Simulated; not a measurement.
# RhPb: one candidate structure, part 2 of 4

Aim: relax RhPb from this start, CuAu (L1_0) type (P4/mmm, No. 123), and see where it ends.

DFT PBE, scalar-relativistic, plane waves, PAW.

**3. Rough relaxation on the coarse mesh**

File input.yaml:

```yaml
crystal:
  lattice:
    - [3.181348594, 0.0, 0.0]
    - [0.0, 3.181348594, 0.0]
    - [0.0, 0.0, 4.16983905]
  atoms:
    - { symbol: Rh, position: [0.5, 0.5, 0.5] }
    - { symbol: Pb, position: [0.0, 0.0, 0.0] }
basis:
  ecutwfc: 420
kpoints:
  mp_grid: { grid: [6, 6, 4] }
hamiltonian:
  xc: pbe
scf:
  occupations: { method: gaussian, width: 0.1 }
  lower_state_search: "off"
output:
  forces: true
  stress: true
  eigenvalues: true
relax:
  adjacent_minimum: "off"
  f_tol: 0.04
  max_steps: 70
  cell: { stress_tol: 0.4 }
```

Started as:

```console
dft run input.yaml --threads 1 --pin off --max-ram 2560MiB --backend cpu --events-out ev --progress --plain --runs-dir out
```

Standard output:

```text
Warning: RAYON_NUM_THREADS=1 ignored (pool sized by the plan → 1); use --threads N
Engine: dft, aarch64-unknown-linux-gnu
Pseudopotentials: kind: paw
Pseudopotential: Rh, paw, valence charge 17, recommended cutoff 420 eV (normal), Rh.paw
Pseudopotential: Pb, paw, valence charge 14, recommended cutoff 420 eV (normal), Pb.paw
Functional definition: PBE
  parameter kappa = 0.804
  parameter beta = 0.06672455060314922
  exchange = pbe_x(kappa = kappa, mu = beta*pi^2/3)
  correlation = pbe_c(beta = beta)
Crystal: 2 atoms, lattice volume = 42.203 Å³
Basis set: ecut = 420 eV, 821 PW (Γ), exchange–correlation on 48×48×60 points (8 copies of the dense FFT grid, shifted against one another)
Bands: 20, of which v1, the nominal top of the filled ones, is band 16 counted from 1 (15 counted from 0)
Symmetry: 16 space group operations
Space group: P4/mmm (ITA 123), of the structure as read, at distance tolerance 3.5e-5 Å
k-points: 30 of 144
Non-local potential: Rh, projectors of the file, l = 0: 3, l = 1: 2, l = 2: 2, l = 3: 1
Non-local potential: Pb, projectors of the file, l = 0: 2, l = 1: 2, l = 2: 2, l = 3: 2
PAW form: soft (Blöchl's): semilocal exchange-correlation on the pseudo side does not see the compensation charge
PAW one-centre angular grid: Rh, 590 points (default); XC on 64 Gauss nodes
PAW one-centre angular grid: Pb, 590 points (default); XC on 64 Gauss nodes
Initial density: superposition of atomic densities (neutral atoms: chi_scale 0, normalization atom), corrected by the library's trained network
Initial wavefunctions: pseudopotential atomic-orbital guess
Functional: x = pbe(κ = 0.804, μ = 0.2195149727645171), c = pbe(β = 0.06672455060314922)
SCF iter   1: F=—  HF=-18308.783046 eV  |F-HF|=—  |Δ(HF+E_count)|=         —  Δρ=5.70e-3  dr2=3.72e-3  ethr=1.77e-3  ⟨swp⟩=5.7  Hψ=2584  notcnv=0
preconditioner: auto → Kerker (q_TF=auto, 2.592 Å⁻¹)  [metal: Δε(μ)=0.073 eV  Ē_g=13.763 eV  σ=0.100 eV  W_gap=0.39  n_scr=14 (ndim 8)  ℏωp=27.4 eV  f_vac=0.000  D(μ)=1.88/eV (n_scr^D=18)]
SCF iter   2: F=—  HF=-18308.783815 eV  |F-HF|=—  |Δ(HF+E_count)|=   7.69e-4  Δρ=3.09e-3  dr2=1.36e-3  ethr=1.20e-5  ⟨swp⟩=2.2  Hψ=1093  notcnv=0
SCF iter   3: F=—  HF=-18308.783640 eV  |F-HF|=—  |Δ(HF+E_count)|=   1.75e-4  Δρ=3.39e-4  dr2=9.09e-5  ethr=4.40e-6  ⟨swp⟩=2.2  Hψ=933  notcnv=0
SCF iter   4: F=—  HF=-18308.783632 eV  |F-HF|=—  |Δ(HF+E_count)|=   8.45e-6  Δρ=9.58e-5  dr2=8.80e-6  ethr=2.93e-7  ⟨swp⟩=1.6  Hψ=653  notcnv=0
SCF iter   5: F=—  HF=-18308.783629 eV  |F-HF|=—  |Δ(HF+E_count)|=   2.58e-6  Δρ=3.14e-5  dr2=4.73e-7  ethr=2.84e-8  ⟨swp⟩=2.3  Hψ=828  notcnv=0
SCF iter   6: F=-18308.783629 eV  HF=-18308.783629 eV  |F-HF|=3.67e-9  |Δ(HF+E_count)|=   4.53e-8  Δρ=8.36e-6  dr2=3.10e-8  ethr=3.23e-10  ⟨swp⟩=6.9  Hψ=2647  notcnv=0
SCF 1 converged in 6 iterations: F = -18308.783629 eV  dr2 = 3.10e-8
relax step   1: F+E_penalty+E_count = -18308.78362948 eV  Δ(F+E_penalty+E_count) = +0.000e0 eV  max|allowed force component| = 7.573e-29 eV/Å  Δτ_max = 0.0000 Å  P = -6.680 GPa  Ω = 42.203 Å³  (6 SCF iters, dr2 threshold 1.00e-7 eV, accepted)
Crystal: 2 atoms, lattice volume = 39.468 Å³
Basis set: ecut = 420 eV, 797 PW (Γ), exchange–correlation on 48×48×60 points (8 copies of the dense FFT grid, shifted against one another)
Initial density: handed on by an earlier stage of this run
Initial wavefunctions: those handed on with the density
iter 1 solved again at ethr=1.40e-5 eV; its pass at ethr=3.10e-3 eV (dr2=4.34e-3 eV) is discarded
SCF iter   1: F=—  HF=-18308.914834 eV  |F-HF|=—  |Δ(HF+E_count)|=         —  Δρ=3.98e-3  dr2=4.12e-3  ethr=1.40e-5  ⟨swp⟩=2.4  Hψ=3840  notcnv=0
preconditioner: auto → Kerker (q_TF=auto, 2.621 Å⁻¹)  [metal: Δε(μ)=0.072 eV  Ē_g=14.162 eV  σ=0.100 eV  W_gap=0.39  n_scr=14 (ndim 8)  ℏωp=28.3 eV  f_vac=0.000  D(μ)=2.01/eV (n_scr^D=18)]
SCF iter   2: F=—  HF=-18308.914178 eV  |F-HF|=—  |Δ(HF+E_count)|=   6.56e-4  Δρ=2.15e-3  dr2=1.08e-3  ethr=1.33e-5  ⟨swp⟩=2.0  Hψ=744  notcnv=0
SCF iter   3: F=—  HF=-18308.913994 eV  |F-HF|=—  |Δ(HF+E_count)|=   1.84e-4  Δρ=4.30e-4  dr2=8.06e-5  ethr=3.49e-6  ⟨swp⟩=2.2  Hψ=819  notcnv=0
SCF iter   4: F=—  HF=-18308.913975 eV  |F-HF|=—  |Δ(HF+E_count)|=   1.86e-5  Δρ=1.10e-4  dr2=6.50e-6  ethr=2.60e-7  ⟨swp⟩=2.2  Hψ=813  notcnv=0
SCF iter   5: F=—  HF=-18308.913974 eV  |F-HF|=—  |Δ(HF+E_count)|=   1.29e-6  Δρ=2.89e-5  dr2=2.29e-7  ethr=2.10e-8  ⟨swp⟩=2.4  Hψ=913  notcnv=0
SCF iter   6: F=-18308.913974 eV  HF=-18308.913974 eV  |F-HF|=9.62e-9  |Δ(HF+E_count)|=   4.55e-9  Δρ=8.41e-6  dr2=3.05e-8  ethr=6.45e-10  ⟨swp⟩=5.9  Hψ=2527  notcnv=0
SCF 2 converged in 6 iterations: F = -18308.913974 eV  dr2 = 3.05e-8
relax step   2: F+E_penalty+E_count = -18308.91397371 eV  Δ(F+E_penalty+E_count) = -1.303e-1 eV  max|allowed force component| = 1.952e-29 eV/Å  Δτ_max = 0.0000 Å  P = -0.731 GPa  Ω = 39.468 Å³  energy of the carried Pulay correction = +7.224e-4 eV  (6 SCF iters, dr2 threshold 2.00e-7 eV, accepted)
Crystal: 2 atoms, lattice volume = 38.972 Å³
Basis set: ecut = 420 eV, 773 PW (Γ), exchange–correlation on 48×48×60 points (8 copies of the dense FFT grid, shifted against one another)
iter 1 solved again at ethr=3.72e-5 eV; its pass at ethr=3.10e-3 eV (dr2=1.15e-2 eV) is discarded
SCF iter   1: F=—  HF=-18308.987382 eV  |F-HF|=—  |Δ(HF+E_count)|=         —  Δρ=1.02e-2  dr2=1.15e-2  ethr=3.72e-5  ⟨swp⟩=1.5  Hψ=3878  notcnv=0
preconditioner: auto → Kerker (q_TF=auto, 2.626 Å⁻¹)  [metal: Δε(μ)=0.021 eV  Ē_g=14.244 eV  σ=0.100 eV  W_gap=0.12  n_scr=14 (ndim 8)  ℏωp=28.5 eV  f_vac=0.000  D(μ)=2.65/eV (n_scr^D=28)]
SCF iter   2: F=—  HF=-18308.986002 eV  |F-HF|=—  |Δ(HF+E_count)|=   1.38e-3  Δρ=5.07e-3  dr2=3.64e-3  ethr=3.72e-5  ⟨swp⟩=1.0  Hψ=600  notcnv=0
SCF iter   3: F=—  HF=-18308.985301 eV  |F-HF|=—  |Δ(HF+E_count)|=   7.01e-4  Δρ=6.73e-4  dr2=2.63e-4  ethr=1.18e-5  ⟨swp⟩=1.2  Hψ=606  notcnv=0
SCF iter   4: F=—  HF=-18308.985227 eV  |F-HF|=—  |Δ(HF+E_count)|=   7.43e-5  Δρ=1.95e-4  dr2=1.54e-5  ethr=8.49e-7  ⟨swp⟩=2.3  Hψ=821  notcnv=0
SCF iter   5: F=—  HF=-18308.985227 eV  |F-HF|=—  |Δ(HF+E_count)|=   4.49e-7  Δρ=4.44e-5  dr2=7.37e-7  ethr=4.96e-8  ⟨swp⟩=2.3  Hψ=867  notcnv=0
SCF iter   6: F=-18308.985227 eV  HF=-18308.985227 eV  |F-HF|=3.39e-8  |Δ(HF+E_count)|=   5.69e-8  Δρ=1.42e-5  dr2=8.83e-8  ethr=6.45e-10  ⟨swp⟩=6.8  Hψ=2742  notcnv=0
SCF 3 converged in 6 iterations: F = -18308.985227 eV  dr2 = 8.83e-8
relax step   3: F+E_penalty+E_count = -18308.98522717 eV  Δ(F+E_penalty+E_count) = -7.125e-2 eV  max|allowed force component| = 1.898e-29 eV/Å  Δτ_max = 0.0000 Å  P = +0.371 GPa  Ω = 38.972 Å³  energy of the carried Pulay correction = +8.426e-4 eV  (6 SCF iters, dr2 threshold 2.00e-7 eV, accepted)
Crystal: 2 atoms, lattice volume = 38.830 Å³
Basis set: ecut = 420 eV, 755 PW (Γ), exchange–correlation on 48×48×60 points (8 copies of the dense FFT grid, shifted against one another)
iter 1 solved again at ethr=3.46e-5 eV; its pass at ethr=3.10e-3 eV (dr2=1.07e-2 eV) is discarded
SCF iter   1: F=—  HF=-18309.025104 eV  |F-HF|=—  |Δ(HF+E_count)|=         —  Δρ=9.24e-3  dr2=1.08e-2  ethr=3.46e-5  ⟨swp⟩=1.9  Hψ=4009  notcnv=0
preconditioner: auto → Kerker (q_TF=auto, 2.628 Å⁻¹)  [metal: Δε(μ)=0.004 eV  Ē_g=14.246 eV  σ=0.100 eV  W_gap=0.02  n_scr=14 (ndim 8)  ℏωp=28.6 eV  f_vac=0.000  D(μ)=2.40/eV (n_scr^D=26)]
SCF iter   2: F=—  HF=-18309.024060 eV  |F-HF|=—  |Δ(HF+E_count)|=   1.04e-3  Δρ=4.88e-3  dr2=3.85e-3  ethr=3.46e-5  ⟨swp⟩=1.0  Hψ=601  notcnv=0
SCF iter   3: F=—  HF=-18309.023389 eV  |F-HF|=—  |Δ(HF+E_count)|=   6.71e-4  Δρ=6.33e-4  dr2=2.87e-4  ethr=1.24e-5  ⟨swp⟩=1.3  Hψ=616  notcnv=0
SCF iter   4: F=—  HF=-18309.023309 eV  |F-HF|=—  |Δ(HF+E_count)|=   7.93e-5  Δρ=1.85e-4  dr2=1.56e-5  ethr=9.27e-7  ⟨swp⟩=2.2  Hψ=807  notcnv=0
SCF iter   5: F=—  HF=-18309.023315 eV  |F-HF|=—  |Δ(HF+E_count)|=   6.15e-6  Δρ=3.63e-5  dr2=3.61e-7  ethr=5.04e-8  ⟨swp⟩=2.2  Hψ=848  notcnv=0
SCF iter   6: F=-18309.023316 eV  HF=-18309.023316 eV  |F-HF|=9.47e-9  |Δ(HF+E_count)|=   7.74e-8  Δρ=1.15e-5  dr2=4.86e-8  ethr=6.45e-10  ⟨swp⟩=6.3  Hψ=2640  notcnv=0
SCF 4 converged in 6 iterations: F = -18309.023316 eV  dr2 = 4.86e-8
relax step   4: F+E_penalty+E_count = -18309.02331556 eV  Δ(F+E_penalty+E_count) = -3.809e-2 eV  max|allowed force component| = 2.554e-29 eV/Å  Δτ_max = 0.0000 Å  P = +0.300 GPa  Ω = 38.830 Å³  energy of the carried Pulay correction = +8.633e-4 eV  (6 SCF iters, dr2 threshold 2.00e-7 eV, accepted)
Crystal: 2 atoms, lattice volume = 38.891 Å³
iter 1 solved again at ethr=5.57e-6 eV; its pass at ethr=3.10e-3 eV (dr2=1.73e-3 eV) is discarded
SCF iter   1: F=—  HF=-18309.026432 eV  |F-HF|=—  |Δ(HF+E_count)|=         —  Δρ=3.38e-3  dr2=2.01e-3  ethr=5.57e-6  ⟨swp⟩=2.0  Hψ=3712  notcnv=0
preconditioner: auto → Kerker (q_TF=auto, 2.627 Å⁻¹)  [metal: Δε(μ)=0.054 eV  Ē_g=14.240 eV  σ=0.100 eV  W_gap=0.30  n_scr=14 (ndim 8)  ℏωp=28.6 eV  f_vac=0.000  D(μ)=2.29/eV (n_scr^D=26)]
SCF iter   2: F=—  HF=-18309.026128 eV  |F-HF|=—  |Δ(HF+E_count)|=   3.03e-4  Δρ=1.50e-3  dr2=4.51e-4  ethr=5.57e-6  ⟨swp⟩=1.0  Hψ=601  notcnv=0
SCF iter   3: F=—  HF=-18309.026053 eV  |F-HF|=—  |Δ(HF+E_count)|=   7.53e-5  Δρ=2.78e-4  dr2=1.92e-5  ethr=1.46e-6  ⟨swp⟩=1.2  Hψ=605  notcnv=0
SCF iter   4: F=—  HF=-18309.026064 eV  |F-HF|=—  |Δ(HF+E_count)|=   1.10e-5  Δρ=5.70e-5  dr2=1.17e-6  ethr=6.20e-8  ⟨swp⟩=2.5  Hψ=881  notcnv=0
iter 5 did not close the SCF: its close was put off for the readings that it lacked (scf_convergence_deferred on its scf_iter line)
SCF iter   5: F=-18309.026064 eV  HF=-18309.026064 eV  |F-HF|=8.23e-8  |Δ(HF+E_count)|=   1.65e-7  Δρ=1.43e-5  dr2=1.45e-7  ethr=3.78e-9  ⟨swp⟩=2.1  Hψ=843  notcnv=0
SCF iter   6: F=-18309.026064 eV  HF=-18309.026064 eV  |F-HF|=2.83e-9  |Δ(HF+E_count)|=   3.87e-8  Δρ=6.29e-6  dr2=8.21e-9  ethr=4.67e-10  ⟨swp⟩=3.8  Hψ=2549  notcnv=0
SCF 5 converged in 6 iterations: F = -18309.026064 eV  dr2 = 8.21e-9
relax step   5: F+E_penalty+E_count = -18309.02606387 eV  Δ(F+E_penalty+E_count) = -2.748e-3 eV  max|allowed force component| = 3.450e-28 eV/Å  Δτ_max = 0.0000 Å  P = +0.038 GPa  Ω = 38.891 Å³  energy of the carried Pulay correction = +8.423e-4 eV  (6 SCF iters, dr2 threshold 2.00e-7 eV, accepted)
Crystal: 2 atoms, lattice volume = 38.959 Å³
Basis set: ecut = 420 eV, 747 PW (Γ), exchange–correlation on 48×48×60 points (8 copies of the dense FFT grid, shifted against one another)
iter 1 solved again at ethr=1.04e-5 eV; its pass at ethr=3.10e-3 eV (dr2=3.24e-3 eV) is discarded
SCF iter   1: F=—  HF=-18309.032885 eV  |F-HF|=—  |Δ(HF+E_count)|=         —  Δρ=4.09e-3  dr2=3.13e-3  ethr=1.04e-5  ⟨swp⟩=2.3  Hψ=3828  notcnv=0
preconditioner: auto → none  [insulator: Δε(μ)=0.153 eV  Ē_g=14.224 eV  σ=0.100 eV  W_gap=0.66  n_scr=14 (ndim 8)  ℏωp=28.5 eV  f_vac=0.000  D(μ)=1.49/eV (n_scr^D=14)  ε∞_Penn≈5.0]
SCF iter   2: F=—  HF=-18309.032390 eV  |F-HF|=—  |Δ(HF+E_count)|=   4.96e-4  Δρ=1.78e-3  dr2=3.72e-4  ethr=1.01e-5  ⟨swp⟩=1.4  Hψ=632  notcnv=0
SCF iter   3: F=—  HF=-18309.032362 eV  |F-HF|=—  |Δ(HF+E_count)|=   2.74e-5  Δρ=3.13e-4  dr2=1.35e-5  ethr=1.20e-6  ⟨swp⟩=1.5  Hψ=633  notcnv=0
SCF iter   4: F=—  HF=-18309.032371 eV  |F-HF|=—  |Δ(HF+E_count)|=   9.17e-6  Δρ=3.98e-5  dr2=4.68e-7  ethr=4.35e-8  ⟨swp⟩=2.4  Hψ=953  notcnv=0
iter 5 did not close the SCF: its close was put off for the readings that it lacked (scf_convergence_deferred on its scf_iter line)
SCF iter   5: F=-18309.032371 eV  HF=-18309.032371 eV  |F-HF|=5.39e-9  |Δ(HF+E_count)|=   6.23e-9  Δρ=5.91e-6  dr2=1.15e-8  ethr=1.51e-9  ⟨swp⟩=2.4  Hψ=916  notcnv=0
SCF iter   6: F=-18309.032371 eV  HF=-18309.032371 eV  |F-HF|=0.00e0  |Δ(HF+E_count)|=  5.38e-10  Δρ=7.42e-7  dr2=8.38e-11  ethr=3.70e-11  ⟨swp⟩=3.2  Hψ=2448  notcnv=0
SCF 6 converged in 6 iterations: F = -18309.032371 eV  dr2 = 8.38e-11
relax step   6: F+E_penalty+E_count = -18309.03237136 eV  Δ(F+E_penalty+E_count) = -6.307e-3 eV  max|allowed force component| = 2.761e-29 eV/Å  Δτ_max = 0.0000 Å  P = -0.356 GPa  Ω = 38.959 Å³  energy of the carried Pulay correction = +8.132e-4 eV  (6 SCF iters, dr2 threshold 2.00e-7 eV, accepted)
Crystal: 2 atoms, lattice volume = 38.840 Å³
iter 1 solved again at ethr=5.03e-7 eV; its pass at ethr=3.10e-3 eV (dr2=1.56e-4 eV) is discarded
SCF iter   1: F=—  HF=-18309.032670 eV  |F-HF|=—  |Δ(HF+E_count)|=         —  Δρ=8.03e-4  dr2=1.27e-4  ethr=5.03e-7  ⟨swp⟩=2.4  Hψ=3847  notcnv=0
preconditioner: auto → none  [insulator: Δε(μ)=0.154 eV  Ē_g=14.248 eV  σ=0.100 eV  W_gap=0.65  n_scr=14 (ndim 8)  ℏωp=28.6 eV  f_vac=0.000  D(μ)=1.44/eV (n_scr^D=6)  ε∞_Penn≈5.0]
SCF iter   2: F=—  HF=-18309.032653 eV  |F-HF|=—  |Δ(HF+E_count)|=   1.64e-5  Δρ=3.76e-4  dr2=1.44e-5  ethr=4.11e-7  ⟨swp⟩=2.1  Hψ=712  notcnv=0
SCF iter   3: F=—  HF=-18309.032653 eV  |F-HF|=—  |Δ(HF+E_count)|=   4.02e-8  Δρ=8.50e-5  dr2=6.55e-7  ethr=4.64e-8  ⟨swp⟩=1.4  Hψ=646  notcnv=0
iter 4 did not close the SCF: its close was put off for the readings that it lacked (scf_convergence_deferred on its scf_iter line)
SCF iter   4: F=-18309.032654 eV  HF=-18309.032654 eV  |F-HF|=6.33e-9  |Δ(HF+E_count)|=   1.37e-7  Δρ=6.99e-6  dr2=1.29e-8  ethr=2.11e-9  ⟨swp⟩=2.3  Hψ=1001  notcnv=0
iter 5 did not close the SCF: its close was put off for the readings that it lacked (scf_convergence_deferred on its scf_iter line)
SCF iter   5: F=-18309.032654 eV  HF=-18309.032654 eV  |F-HF|=5.09e-11  |Δ(HF+E_count)|=   1.40e-9  Δρ=1.65e-6  dr2=3.32e-10  ethr=4.17e-11  ⟨swp⟩=2.0  Hψ=972  notcnv=0
SCF iter   6: F=-18309.032654 eV  HF=-18309.032654 eV  |F-HF|=1.09e-11  |Δ(HF+E_count)|=  1.13e-10  Δρ=4.20e-7  dr2=1.89e-11  ethr=1.07e-12  ⟨swp⟩=1.9  Hψ=2049  notcnv=0
SCF 7 converged in 6 iterations: F = -18309.032654 eV  dr2 = 1.89e-11
relax step   7: F+E_penalty+E_count = -18309.03265363 eV  Δ(F+E_penalty+E_count) = -2.823e-4 eV  max|allowed force component| = 7.889e-31 eV/Å  Δτ_max = 0.0000 Å  P = +0.025 GPa  Ω = 38.840 Å³  energy of the carried Pulay correction = +8.495e-4 eV  (6 SCF iters, dr2 threshold 2.00e-7 eV, accepted)
Basis set: ecut = 420 eV, 747 PW (Γ), exchange–correlation on 48×48×48 points (8 copies of the dense FFT grid, shifted against one another)
Initial wavefunctions: pseudopotential atomic-orbital guess (no wavefunctions were taken with the density)
iter 1 solved again at ethr=4.04e-8 eV; its pass at ethr=3.10e-3 eV (dr2=1.25e-5 eV) is discarded
SCF iter   1: F=—  HF=-18309.031701 eV  |F-HF|=—  |Δ(HF+E_count)|=         —  Δρ=7.86e-4  dr2=9.30e-6  ethr=4.04e-8  ⟨swp⟩=4.5  Hψ=4585  notcnv=0
preconditioner: auto → none  [insulator: Δε(μ)=0.153 eV  Ē_g=14.248 eV  σ=0.100 eV  W_gap=0.65  n_scr=14 (ndim 8)  ℏωp=28.6 eV  f_vac=0.000  D(μ)=1.44/eV (n_scr^D=6)  ε∞_Penn≈5.0]
SCF iter   2: F=—  HF=-18309.032264 eV  |F-HF|=—  |Δ(HF+E_count)|=   5.63e-4  Δρ=3.86e-4  dr2=1.83e-6  ethr=3.00e-8  ⟨swp⟩=1.5  Hψ=706  notcnv=0
SCF iter   3: F=—  HF=-18309.032434 eV  |F-HF|=—  |Δ(HF+E_count)|=   1.71e-4  Δρ=5.19e-5  dr2=5.70e-8  ethr=5.91e-9  ⟨swp⟩=2.4  Hψ=830  notcnv=0
SCF iter   4: F=—  HF=-18309.032437 eV  |F-HF|=—  |Δ(HF+E_count)|=   3.01e-6  Δρ=5.17e-6  dr2=1.56e-9  ethr=1.84e-10  ⟨swp⟩=2.5  Hψ=1034  notcnv=0
iter 5 did not close the SCF: its close was put off for the readings that it lacked (scf_convergence_deferred on its scf_iter line)
SCF iter   5: F=-18309.032437 eV  HF=-18309.032437 eV  |F-HF|=3.35e-10  |Δ(HF+E_count)|=   2.37e-8  Δρ=8.29e-7  dr2=8.18e-11  ethr=5.04e-12  ⟨swp⟩=2.0  Hψ=971  notcnv=0
SCF iter   6: F=-18309.032437 eV  HF=-18309.032437 eV  |F-HF|=7.28e-12  |Δ(HF+E_count)|=  3.46e-10  Δρ=1.81e-7  dr2=7.45e-12  ethr=1.00e-12  ⟨swp⟩=3.7  Hψ=2262  notcnv=0
SCF 8 converged in 6 iterations: F = -18309.032437 eV  dr2 = 7.45e-12
relax step   8: F+E_penalty+E_count = -18309.03243742 eV  Δ(F+E_penalty+E_count) = +2.162e-4 eV  max|allowed force component| = 2.367e-30 eV/Å  Δτ_max = 0.0000 Å  P = +0.028 GPa  Ω = 38.840 Å³  stress off target by 2.79e-1 GPa  SCF on the basis re-selected at this cell (its energy is not comparable with the rows above)  (6 SCF iters)
basis re-selected at this cell: Δ(F+E_penalty+E_count) = +2.162e-4 eV, ΔP = +0.003 GPa vs the last step (what re-selecting the basis moved, of the pressure what is left beyond the Pulay correction that the steps carried, after the strain that the cell walked since its last selection, with what the two solves' SCF thresholds leave and, on support functions, any second-order correction that the steps lacked; it is no measure of the basis error at this ecutwfc). The dense FFT grid was sized anew with the basis: this SCF ran on 24×24×24 points, the steps before it on 24×24×30, so part of this shift can come from that change (see relax.cell in the input reference). This SCF's stress stands 2.79e-1 GPa from its target on what of the cell is left free (relax.cell.stress_tol is 4.00e-1 GPa) and its largest allowed force component is 2.37e-30 eV/Å (relax.f_tol is 4.00e-2 eV/Å): within both
SCF converged after 6 iterations
Free energy (F): -18309.032437 eV
Harris-Foulkes:  -18309.032437 eV  (|F-HF|=7.28e-12)
Internal energy: -18309.025247 eV  (E = F + TS)
E sigma→0 (E₀):  -18309.028842 eV
Entropy (-TS):   -0.007190 eV (-3.595 meV/atom)
Fermi energy:    16.693551 eV
--- Per-component energies (eV) ---
  E_band       = -125.133510
  E_kinetic    = 868.405670
  E_local      = -2742.186801  (includes V_loc(G=0)·N_el)
  E_nonlocal   = 710.113080
  E_hartree    = 1032.668500
  E_xc         = -441.663160
  E_vxc        = -410.043997  (∫ρ·V_xc dr)
  E_paw        = -13999.319505  (= ΣΔE_a)
  E_vpaw       = -616.759372  (= ΣTr[D̂ρ^β])
  E_aug_tail   = 0.000973  (compensation charges beyond the density's cutoff)
  E_ewald      = -3737.044005
  E_smearing   = -0.007190  (= −TS)
  E_closure    = 0.000000  (closes the sum)
  Σ components = -18309.032437   (vs F -18309.032437, Δ=0.00e0)
--- Forces (eV/Å), atoms counted from 1 ---
  atom   1  Rh     0.00000000     0.00000000     0.00000000
  atom   2  Pb    -0.00000000     0.00000000     0.00000000
  max |Σ_I F_I| component: 4.73e-30 eV/Å
--- Stress (GPa, compression-positive) ---
        0.181527       0.000000       0.000000
        0.000000       0.181527       0.000000
        0.000000       0.000000      -0.278697
  P = ⅓ Tr σ = 0.0281 GPa (0.281 kbar)
--- Band table (eV; the first three rows and the last of 30) ---
  k-point 0: bands = ["-61.0720", "-29.0225", "-29.0071", "-29.0071", "-0.5669", "-0.5102", "-0.1581", "-0.1581", "-0.1505", "4.8070", "13.8934", "13.9178", "15.5674", "15.5674", "15.6552", "18.9993", "19.6987", "19.6987", "22.3295", "26.8435"]
  k-point 1: bands = ["-61.0714", "-29.0361", "-29.0062", "-29.0062", "-0.5505", "-0.3709", "-0.1968", "-0.1968", "-0.1409", "5.6194", "13.0560", "13.8934", "14.8643", "14.8643", "15.6098", "16.3418", "21.5146", "21.5146", "24.4710", "26.5434"]
  k-point 2: bands = ["-61.0708", "-29.0497", "-29.0054", "-29.0054", "-0.5339", "-0.2351", "-0.2351", "-0.2336", "-0.1313", "7.0664", "10.6216", "13.8933", "14.3735", "14.3735", "15.5644", "16.3222", "24.3488", "24.3488", "24.9859", "26.0298"]
  k-point 29: bands = ["-61.0673", "-29.0424", "-29.0383", "-29.0383", "-0.4115", "-0.3798", "-0.3798", "0.0248", "0.0406", "11.1897", "12.1813", "12.1813", "12.2334", "16.2002", "16.3086", "20.3161", "20.3282", "20.3282", "20.4224", "20.4224"]
--- Relaxed structure (7 steps of the walk, 7 accepted, 1 SCFs on fresh bases) ---
  F+E_penalty+E_count = -18309.03243742 eV   max|allowed force component| = 2.367e-30 eV/Å   (the final SCF, on the basis selected at the relaxed cell)
  cell:  # Å, volume = 38.8397 Å³
    - [3.354731581607249, 8.799158599521141e-34, 0.0]
    - [1.5838485479138057e-33, 3.354731581607249, 0.0]
    - [0.0, 0.0, 3.451122646063142]
  atoms:
    - { symbol: Rh, position: [0.49999999999999994, 0.49999999999999994, 0.49999999999999994] }
    - { symbol: Pb, position: [-4.841870520642245e-35, 5.86167841418411e-35, 0.0] }
```

Run time: 14 s. Hardware: 1 thread of Arm Neoverse V1, shared host; peak memory 0.32 GiB.

The steps of the relaxation:

```csv
step,energy from step 1 (eV/cell),largest force component (eV/Å),pressure (GPa),volume (Å³)
1,0.0000,0.0000,-6.68,42.20
2,-0.1303,0.0000,-0.73,39.47
3,-0.2016,0.0000,0.37,38.97
4,-0.2397,0.0000,0.30,38.83
5,-0.2424,0.0000,0.04,38.89
6,-0.2487,0.0000,-0.36,38.96
7,-0.2490,0.0000,0.03,38.84
8,-0.2488,0.0000,0.03,38.84
```

Step 1 is the start. Step 8 repeats the geometry before it on a plane-wave basis chosen anew for that cell, so its energy need not be comparable with the rows above.

|  | before | after | change |
| --- | --- | --- | --- |
| a (Å) | 3.181 | 3.355 | +5.4 % |
| b (Å) | 3.181 | 3.355 | +5.4 % |
| c (Å) | 4.170 | 3.451 | -17.2 % |
| volume (Å³/atom) | 21.10 | 19.42 | -8.0 % |
| shortest distance (Å) | 3.067 | 2.933 | -4.4 % |
| space group (0.01 Å) | P4/mmm | P4/mmm | same |

The run keeps the 16 symmetry operations of the start, so it could not have lowered the symmetry.

[end of part 2 of 4]
